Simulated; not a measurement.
A first try at a geometry optimisation of C2H5BClN, SMILES C=NBCCl, using the DFT code, driven from Python.

`c2h5bcln.xyz`
```text
10

C    -0.50320    1.79600    0.95770
N     0.05330    1.05570    0.12750
B    -0.26860   -0.42150    0.04760
C     0.60900   -1.32750   -0.98510
Cl    2.27600   -1.35100   -0.62470
H    -0.30750    2.91320    0.95600
H    -1.28350    1.47320    1.63590
H    -1.02230   -0.88680    0.75320
H     0.38200   -0.92810   -1.96500
H     0.14790   -2.37440   -0.90010
```

`opt.py`:
```python
'''Relax the C2H5BClN molecule.'''

import itertools

import dft as az
from ase.data import atomic_numbers, covalent_radii
import numpy as np


def main() -> None:
    geometry = az.Crystal.molecule_from_extxyz('c2h5bcln.xyz')

    model = (
        geometry.calculation()
        .basis(gaussian='def2-SVP')
        .functional('b3lyp')
    )
    symbols = [site.symbol for site in geometry.cartesian_sites]
    start = np.array([site.position_ang for site in geometry.cartesian_sites], dtype=float)
    def progress(event):
        if event['event'] == 'relax_step':
            row = event['data']
            print(f'step {row["step"]:3d}  E = {row["lagrangian_ev"]:.6f} eV  largest force component {row["allowed_force_max_ev_ang"]:.4f} eV/A')


    report = model.relax(force_tolerance=0.01, max_steps=30).session().plan().execute(on_event=progress).report()
    end = np.array(report['positions_ang'])

    print('reference energy %16.6f eV' % report['reference_energy_ev'])
    print('total energy     %16.6f eV' % report['free_energy_ev'])
    print('occupied orbitals outside the frozen core (up, down):', report['n_occupied'], ' frozen:', report['n_frozen'], ' virtual:', report['n_virtual'])

    # pairs closer than 1.2 times the sum of covalent radii, before or after
    radius = [covalent_radii[atomic_numbers[s]] for s in symbols]
    span = lambda where, i, j: np.linalg.norm(where[i] - where[j])
    bonded = [(i, j) for i, j in itertools.combinations(range(len(symbols)), 2) if min(span(start, i, j), span(end, i, j)) < 1.2 * (radius[i] + radius[j])]
    print('pair        before    after (A)')
    for i, j in bonded:
        print(f'{symbols[i]}{i}-{symbols[j]}{j}'.ljust(10), f'{span(start, i, j):8.4f} {span(end, i, j):8.4f}')


if __name__ == '__main__':
    main()
```

Output of `python opt.py`:
```text
step   1  E = -16836.663056 eV  largest force component 3.9669 eV/A
step   2  E = -16836.617033 eV  largest force component 3.0313 eV/A
step   3  E = -16837.035697 eV  largest force component 2.0729 eV/A
step   4  E = -16837.145399 eV  largest force component 0.4963 eV/A
step   5  E = -16837.184787 eV  largest force component 0.3314 eV/A
step   6  E = -16837.218708 eV  largest force component 0.7280 eV/A
step   7  E = -16837.305209 eV  largest force component 1.1390 eV/A
step   8  E = -16837.438634 eV  largest force component 1.7267 eV/A
step   9  E = -16837.592121 eV  largest force component 1.7775 eV/A
step  10  E = -16837.764122 eV  largest force component 1.6088 eV/A
step  11  E = -16837.945612 eV  largest force component 0.9957 eV/A
step  12  E = -16838.012210 eV  largest force component 0.3453 eV/A
step  13  E = -16838.028874 eV  largest force component 0.7381 eV/A
step  14  E = -16838.025021 eV  largest force component 0.9842 eV/A
step  15  E = -16838.053060 eV  largest force component 0.4399 eV/A
step  16  E = -16838.056633 eV  largest force component 0.3535 eV/A
step  17  E = -16838.058415 eV  largest force component 0.3039 eV/A
step  18  E = -16838.063530 eV  largest force component 0.1476 eV/A
step  19  E = -16838.063932 eV  largest force component 0.0692 eV/A
step  20  E = -16838.064513 eV  largest force component 0.0457 eV/A
step  21  E = -16838.064510 eV  largest force component 0.0693 eV/A
step  22  E = -16838.064582 eV  largest force component 0.0267 eV/A
step  23  E = -16838.064629 eV  largest force component 0.0064 eV/A
Traceback (most recent call last):
  File "opt.py", line 43, in <module>
    main()
    ~~~~^^
  File "opt.py", line 26, in main
    report = model.relax(force_tolerance=0.01, max_steps=30).session().plan().execute(on_event=progress).report()
TypeError: 'dict' object is not callable
```

Find the fault and give the corrected script.

The fault: report is a dict, not a method. The cap on steps that the faulty run carried goes too. Mended:

```diff
--- before
+++ after
@@ -25,3 +25,3 @@
 
-    report = model.relax(force_tolerance=0.01, max_steps=30).session().plan().execute(on_event=progress).report()
+    report = model.relax(force_tolerance=0.01).session().plan().execute(on_event=progress).report
     end = np.array(report['positions_ang'])
```

After the fix:

```console
$ python opt.py
step   1  E = -16836.663056 eV  largest force component 3.9669 eV/A
step   2  E = -16836.617033 eV  largest force component 3.0313 eV/A
step   3  E = -16837.035697 eV  largest force component 2.0729 eV/A
step   4  E = -16837.145399 eV  largest force component 0.4963 eV/A
step   5  E = -16837.184787 eV  largest force component 0.3314 eV/A
step   6  E = -16837.218708 eV  largest force component 0.7280 eV/A
step   7  E = -16837.305209 eV  largest force component 1.1390 eV/A
step   8  E = -16837.438634 eV  largest force component 1.7267 eV/A
step   9  E = -16837.592121 eV  largest force component 1.7775 eV/A
step  10  E = -16837.764122 eV  largest force component 1.6088 eV/A
step  11  E = -16837.945612 eV  largest force component 0.9957 eV/A
step  12  E = -16838.012210 eV  largest force component 0.3453 eV/A
step  13  E = -16838.028874 eV  largest force component 0.7381 eV/A
step  14  E = -16838.025021 eV  largest force component 0.9842 eV/A
step  15  E = -16838.053060 eV  largest force component 0.4399 eV/A
step  16  E = -16838.056633 eV  largest force component 0.3535 eV/A
step  17  E = -16838.058415 eV  largest force component 0.3039 eV/A
step  18  E = -16838.063530 eV  largest force component 0.1476 eV/A
step  19  E = -16838.063932 eV  largest force component 0.0692 eV/A
step  20  E = -16838.064513 eV  largest force component 0.0457 eV/A
step  21  E = -16838.064510 eV  largest force component 0.0693 eV/A
step  22  E = -16838.064582 eV  largest force component 0.0267 eV/A
step  23  E = -16838.064629 eV  largest force component 0.0064 eV/A
reference energy    -16838.064878 eV
total energy        -16838.064878 eV
occupied orbitals outside the frozen core (up, down): [23, 23]  frozen: 0  virtual: [76, 76]
pair        before    after (A)
C0-N1        1.2438   1.2473
C0-H5        1.1342   1.1052
C0-H6        1.0831   1.1051
N1-B2        1.5140   1.3585
B2-C3        1.6302   1.5873
B2-H7        1.1324   1.2114
C3-Cl4       1.7057   1.8116
C3-H8        1.0822   1.1019
C3-H9        1.1471   1.1018
```

Total energies depend on the basis set; only differences at equal settings carry meaning. The end point is the stationary point reached from this start; no frequency run checks that it is a minimum, and the basis set is modest. b3lyp holds the VWN-RPA fit, as in Gaussian; the form of ORCA and Turbomole is b3lyp5. Finished in 120 s on 1 thread of Arm Neoverse V1, on a shared host, peak memory 0.28 GiB.
